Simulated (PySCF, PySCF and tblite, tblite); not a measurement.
# C6H10ClF: a path driven as ring inversion, and NMR exchange, part 3 of 3

PySCF and tblite. Atoms count from 0.

## (18) Shieldings, end: revPBE/pcSseg-1 in benzene

Job settings and geometry (Å):

```
{"job": {"kind": "nmr", "xc": "revPBE", "basis": "pcSseg-1", "solvent": "benzene", "pop": false}, "charge": 0, "multiplicity": 1}
F      0.439371     2.070264     0.708720
C      0.308416     1.363436    -0.475064
C     -1.118712     0.837288    -0.585739
C     -1.395550    -0.206621     0.493230
C     -0.386839    -1.350342     0.406120
C      1.018638    -0.794906     0.576910
Cl     2.212626    -2.128809     0.480783
C      1.339378     0.236274    -0.496565
H      0.521547     2.088864    -1.271295
H     -1.813881     1.672285    -0.484563
H     -1.246866     0.400332    -1.577213
H     -2.407747    -0.596135     0.378135
H     -1.323565     0.267140     1.473973
H     -0.589192    -2.090846     1.181235
H     -0.466021    -1.844448    -0.564765
H      1.138080    -0.353412     1.569668
H      2.334563     0.651664    -0.328719
H      1.322388    -0.234215    -1.480724
```

The program printed:

```text
coarse grid: 15432 points
cycle   1  E = -794.3154380348  dE =  6.692e-01  |g| = 6.323e-01  |ddm| = 3.783e+00
cycle   2  E = -794.2090939375  dE =  1.063e-01  |g| = 9.877e-01  |ddm| = 1.407e+00
cycle   3  E = -794.4009907065  dE = -1.919e-01  |g| = 1.124e-01  |ddm| = 8.887e-01
cycle   4  E = -794.4031797741  dE = -2.189e-03  |g| = 4.343e-02  |ddm| = 1.361e-01
cycle   5  E = -794.4035120263  dE = -3.323e-04  |g| = 1.072e-02  |ddm| = 3.961e-02
cycle   6  E = -794.4035347232  dE = -2.270e-05  |g| = 3.148e-03  |ddm| = 1.237e-02
cycle   7  E = -794.4035366575  dE = -1.934e-06  |g| = 8.707e-04  |ddm| = 3.810e-03
final grid: 144320 points
cycle   8  E = -794.4723853883  dE = -1.113e-04  |g| = 1.464e-02  |ddm| = 5.110e-02
cycle   9  E = -794.4722965590  dE =  8.883e-05  |g| = 2.403e-02  |ddm| = 3.343e-02
cycle  10  E = -794.4724338056  dE = -1.372e-04  |g| = 3.493e-03  |ddm| = 2.287e-02
cycle  11  E = -794.4724358693  dE = -2.064e-06  |g| = 8.167e-04  |ddm| = 4.139e-03
cycle  12  E = -794.4724359957  dE = -1.264e-07  |g| = 1.541e-04  |ddm| = 7.022e-04
cycle  13  E = -794.4724360010  dE = -5.325e-09  |g| = 4.344e-05  |ddm| = 2.180e-04
cycle  14  E = -794.4724360015  dE = -4.270e-10  |g| = 8.916e-06  |ddm| = 5.029e-05
converged SCF energy = -794.4724360015

GIAO shielding tensors (ppm)
atom      isotropic    diamagn.    paramagn.     s11        s22        s33       span
  0 F      373.774     475.992    -102.218    312.559    397.195    411.570     99.012
  1 C       87.601     242.637    -155.036     54.503     72.476    135.825     81.322
  2 C      147.686     248.146    -100.461    138.761    148.524    155.772     17.012
  3 C      156.649     246.650     -90.001    145.133    154.718    170.096     24.963
  4 C      140.271     246.732    -106.461    127.532    137.176    156.105     28.573
  5 C      118.833     244.386    -125.554     83.939    114.239    158.321     74.382
  6 Cl     745.661    1145.894    -400.233    526.332    645.216   1065.434    539.102
  7 C      135.521     248.052    -112.531    119.707    132.142    154.715     35.009
  8 H       26.443      29.036      -2.593     23.413     25.643     30.273      6.860
  9 H       29.731      29.150       0.581     25.766     27.423     36.005     10.239
 10 H       30.393      30.622      -0.229     27.512     27.855     35.813      8.301
 11 H       30.014      29.143       0.871     24.681     28.106     37.253     12.572
 12 H       29.785      30.567      -0.782     26.649     28.059     34.646      7.997
 13 H       29.475      29.466       0.010     24.604     29.390     34.432      9.828
 14 H       30.277      30.394      -0.117     26.591     30.304     33.934      7.343
 15 H       27.431      29.973      -2.541     22.675     28.521     31.097      8.422
 16 H       29.129      29.443      -0.314     24.858     28.777     33.750      8.892
 17 H       30.129      30.484      -0.355     27.147     29.568     33.673      6.526
```

Run time: 21 s. Hardware: 1 thread of AMD EPYC 7B13, shared host; peak memory 0.8 GiB.

Key values: HOMO -6.79 eV, LUMO -0.16 eV; dipole 2.63 D.

## (19) Single-point energy, saddle of leg 1: revPBE/pcSseg-1 in benzene

Job settings and geometry (Å):

```
{"job": {"kind": "sp", "xc": "revPBE", "basis": "pcSseg-1", "solvent": "benzene", "pop": false}, "charge": 0, "multiplicity": 1}
F      0.506079     2.442605     0.231275
C      0.251708     1.343755    -0.586366
C     -1.193069     0.901347    -0.308989
C     -1.345603    -0.586100    -0.021558
C     -0.303779    -1.008584     1.004368
C      1.072097    -0.979317     0.363768
Cl     1.176803    -2.342282    -0.814060
C      1.395211     0.336793    -0.353093
H      0.338279     1.744154    -1.603486
H     -1.530200     1.462591     0.565766
H     -1.830252     1.186676    -1.146707
H     -1.209502    -1.168490    -0.934019
H     -2.351719    -0.776598     0.353321
H     -0.311956    -0.316295     1.849588
H     -0.509288    -2.011575     1.380241
H      1.845972    -1.204005     1.101163
H      2.145768     0.872201     0.233126
H      1.853451     0.103124    -1.314335
```

The program printed:

```text
coarse grid: 15432 points
cycle   1  E = -794.2960803062  dE =  6.604e-01  |g| = 6.420e-01  |ddm| = 3.765e+00
cycle   2  E = -794.1894007965  dE =  1.067e-01  |g| = 1.002e+00  |ddm| = 1.367e+00
cycle   3  E = -794.3833891108  dE = -1.940e-01  |g| = 1.103e-01  |ddm| = 8.376e-01
cycle   4  E = -794.3854343281  dE = -2.045e-03  |g| = 4.568e-02  |ddm| = 1.232e-01
cycle   5  E = -794.3858126128  dE = -3.783e-04  |g| = 1.064e-02  |ddm| = 4.042e-02
cycle   6  E = -794.3858352200  dE = -2.261e-05  |g| = 3.094e-03  |ddm| = 1.286e-02
cycle   7  E = -794.3858371143  dE = -1.894e-06  |g| = 9.234e-04  |ddm| = 3.816e-03
final grid: 144320 points
cycle   8  E = -794.4541420426  dE = -9.444e-05  |g| = 1.415e-02  |ddm| = 5.048e-02
cycle   9  E = -794.4540617471  dE =  8.030e-05  |g| = 2.300e-02  |ddm| = 3.150e-02
cycle  10  E = -794.4541868239  dE = -1.251e-04  |g| = 3.465e-03  |ddm| = 2.104e-02
cycle  11  E = -794.4541887368  dE = -1.913e-06  |g| = 8.391e-04  |ddm| = 3.646e-03
cycle  12  E = -794.4541888650  dE = -1.282e-07  |g| = 1.285e-04  |ddm| = 7.055e-04
cycle  13  E = -794.4541888687  dE = -3.796e-09  |g| = 3.890e-05  |ddm| = 1.930e-04
cycle  14  E = -794.4541888691  dE = -3.515e-10  |g| = 7.733e-06  |ddm| = 4.649e-05
converged SCF energy = -794.4541888691
```

Wall time 11 s (1 thread of AMD EPYC 7B13, shared host); peak memory 0.67 GiB.

In short: HOMO -6.76 eV, LUMO -0.25 eV; dipole 0.94 D.

**Single-point energy, minimum 1: revPBE/pcSseg-1 in benzene**

Job settings and geometry (Å):

```
{"job": {"kind": "sp", "xc": "revPBE", "basis": "pcSseg-1", "solvent": "benzene", "pop": false}, "charge": 0, "multiplicity": 1}
F      0.897608     2.389161    -0.010753
C      0.296577     1.327424    -0.667476
C     -1.046525     1.034713     0.007006
C     -1.388662    -0.446325    -0.110468
C     -0.379659    -1.305857     0.664046
C      1.012787    -0.671482     0.649561
Cl     2.259999    -1.950845     0.795456
C      1.242459     0.123091    -0.626687
H      0.166345     1.667238    -1.702297
H     -0.968068     1.311731     1.059953
H     -1.830779     1.646481    -0.439962
H     -1.390343    -0.725652    -1.165513
H     -2.391478    -0.625793     0.277382
H     -0.704700    -1.429663     1.697897
H     -0.332009    -2.298125     0.213593
H      1.162924    -0.021774     1.514899
H      2.270278     0.486806    -0.667822
H      1.070559    -0.514001    -1.494380
```

The program printed:

```text
coarse grid: 15432 points
cycle   1  E = -794.3048148616  dE =  6.651e-01  |g| = 6.325e-01  |ddm| = 3.817e+00
cycle   2  E = -794.2040270635  dE =  1.008e-01  |g| = 9.781e-01  |ddm| = 1.393e+00
cycle   3  E = -794.3900309782  dE = -1.860e-01  |g| = 1.054e-01  |ddm| = 8.552e-01
cycle   4  E = -794.3919264995  dE = -1.896e-03  |g| = 4.310e-02  |ddm| = 1.246e-01
cycle   5  E = -794.3922566934  dE = -3.302e-04  |g| = 1.087e-02  |ddm| = 3.881e-02
cycle   6  E = -794.3922801102  dE = -2.342e-05  |g| = 3.211e-03  |ddm| = 1.286e-02
cycle   7  E = -794.3922820861  dE = -1.976e-06  |g| = 9.384e-04  |ddm| = 3.852e-03
final grid: 144320 points
cycle   8  E = -794.4620557230  dE = -1.182e-04  |g| = 1.347e-02  |ddm| = 6.164e-02
cycle   9  E = -794.4619885321  dE =  6.719e-05  |g| = 2.117e-02  |ddm| = 2.991e-02
cycle  10  E = -794.4620960281  dE = -1.075e-04  |g| = 3.653e-03  |ddm| = 2.043e-02
cycle  11  E = -794.4620983410  dE = -2.313e-06  |g| = 8.156e-04  |ddm| = 4.212e-03
cycle  12  E = -794.4620984602  dE = -1.192e-07  |g| = 1.522e-04  |ddm| = 6.901e-04
cycle  13  E = -794.4620984653  dE = -5.070e-09  |g| = 4.468e-05  |ddm| = 2.112e-04
cycle  14  E = -794.4620984657  dE = -4.491e-10  |g| = 8.306e-06  |ddm| = 5.053e-05
converged SCF energy = -794.4620984657
```

Run time: 11 s. Hardware: 1 thread of AMD EPYC 7B13, shared host; peak memory 0.67 GiB.

In short: HOMO -6.77 eV, LUMO -0.22 eV; dipole 2.89 D.

## (20) Second level: revPBE/pcSseg-1 + D3(BJ), IEF-PCM benzene

Job settings and geometry (Å):

```
{"job": {"smiles": "F[C@@H]1CCC[C@@H](Cl)C1", "charge": 0, "mult": 1, "motion": "ring", "what": "6-membered ring", "atoms": [1, 2, 3, 4, 5, 7], "ring": [1, 2, 3, 4, 5, 7], "study": "path", "level": {"kind": "nmr", "xc": "revPBE", "basis": "pcSseg-1", "solvent": "benzene", "wide": true}, "fields": [60, 500, 800], "first": 4, "seed": 429, "kind": "pathvar"}, "charge": 0, "multiplicity": 1}
F      0.592561     2.465035    -1.019704
C      0.287684     1.125603    -0.850652
C     -1.074662     0.998481    -0.180667
C     -1.399433    -0.473749     0.051271
C     -0.323551    -1.133639     0.910262
C      1.057303    -0.978128     0.286519
Cl     1.139252    -1.926422    -1.237585
C      1.381623     0.479579    -0.005001
H      0.270728     0.692549    -1.858296
H     -1.049181     1.535081     0.770571
H     -1.833608     1.464099    -0.811143
H     -1.458981    -0.988814    -0.909051
H     -2.368184    -0.565609     0.543892
H     -0.301013    -0.664842     1.897302
H     -0.548878    -2.192787     1.043569
H      1.823572    -1.413409     0.933297
H      1.455372     1.019093     0.942659
H      2.340639     0.564196    -0.518898
```

The program printed:

```text
stationary points (kcal/mol above the start)
  n  kind          group   xTB      DFT    lowest mode
  0  minimum      C1       0.00     0.00     113.9
  1  saddle       C1       8.48    11.17    -112.4
  2  intermediate C1       4.58     6.10      67.1
  3  saddle       C1       9.21    10.95    -157.8
  4  minimum      C1       0.04    -0.46     108.0

GFN2-xTB energies: T/K, barrier G, reaction G (kcal/mol), k forward, k back (1/s)
 150.00     9.09     0.01      0.159      0.167
 200.00     9.10    -0.00        381        377
 250.00     9.13    -0.03   3.95e+04   3.75e+04
 298.15     9.17    -0.05   7.75e+05   7.16e+05
 350.00     9.25    -0.07   7.55e+06   6.83e+06
 400.00     9.33    -0.09   3.84e+07   3.43e+07
 500.00     9.56    -0.13   3.68e+08   3.22e+08

PBE0/pcSseg-1 + D3(BJ), IEF-PCM benzene energies: T/K, barrier G, reaction G (kcal/mol), k forward, k back (1/s)
 150.00    11.20    -0.59   9.72e-05   1.35e-05
 200.00    11.27    -0.61        1.3      0.281
 250.00    11.37    -0.63        389        109
 298.15    11.49    -0.65   1.54e+04   5.14e+03
 350.00    11.63    -0.67   2.61e+05    9.9e+04
 400.00    11.79    -0.69   1.98e+06   8.27e+05
 500.00    12.15    -0.74   3.37e+07    1.6e+07

revPBE/pcSseg-1 + D3(BJ), IEF-PCM benzene energies: T/K, barrier G, reaction G (kcal/mol), k forward, k back (1/s)
 150.00    11.18    -0.49   0.000125   2.41e-05
 200.00    11.25    -0.51       1.58      0.437
 250.00    11.35    -0.53        455        156
 298.15    11.47    -0.55   1.76e+04   6.93e+03
 350.00    11.61    -0.57   2.92e+05   1.28e+05
 400.00    11.77    -0.60   2.19e+06   1.03e+06
 500.00    12.13    -0.64   3.65e+07   1.92e+07
```

It took 3.8 min on 1 thread of AMD EPYC 7B13, shared host; peak memory 1.1 GiB. This counts the runs that the step sums up.

Barriers by level (kcal/mol; entropies in cal/(mol K)). Zero-point and thermal terms come from xTB in every row. ΔG‡ leaves symmetry out; the rate counts one path and all 2 saddles; effective ΔG‡, where given, is the barrier that would give that rate by Eyring's equation alone:

```tsv
level	ΔE‡	with zero-point	ΔH‡	ΔS‡	ΔG‡ (298 K)	ΔE of reaction	k at 298 K (1/s)	effective ΔG‡
GFN2-xTB	9.21	9.17	8.95	-0.7	9.17	0.04	7.8e+05	9.42
PBE0/pcSseg-1 + D3(BJ), IEF-PCM benzene	11.19	11.16	10.79	-2.3	11.49	-0.56	1.5e+04	11.74
revPBE/pcSseg-1 + D3(BJ), IEF-PCM benzene	11.17	11.14	10.77	-2.3	11.47	-0.46	1.8e+04	11.66
```

## (21) What came out

This closing draws on all 3 parts.

```
                                         quantity                               value
barrier (PBE0/pcSseg-1 + D3(BJ), IEF-PCM benzene)  ΔE‡ 11.2, ΔG‡(298 K) 11.5 kcal/mol
                               barrier (GFN2-xTB)                    ΔE‡ 9.2 kcal/mol
                                    rate at 298 K                         1.5e+04 s⁻¹
                                  end of the path        -0.6 kcal/mol from the start
```

What this shows: DFT puts the top 11.2 kcal/mol above the start (xTB: 9.2); the rate from the DFT barrier is 1.5e+04 s⁻¹ at 298 K. An error of 1.4 kcal/mol changes that rate tenfold. It was not proven that each saddle links the two ends.
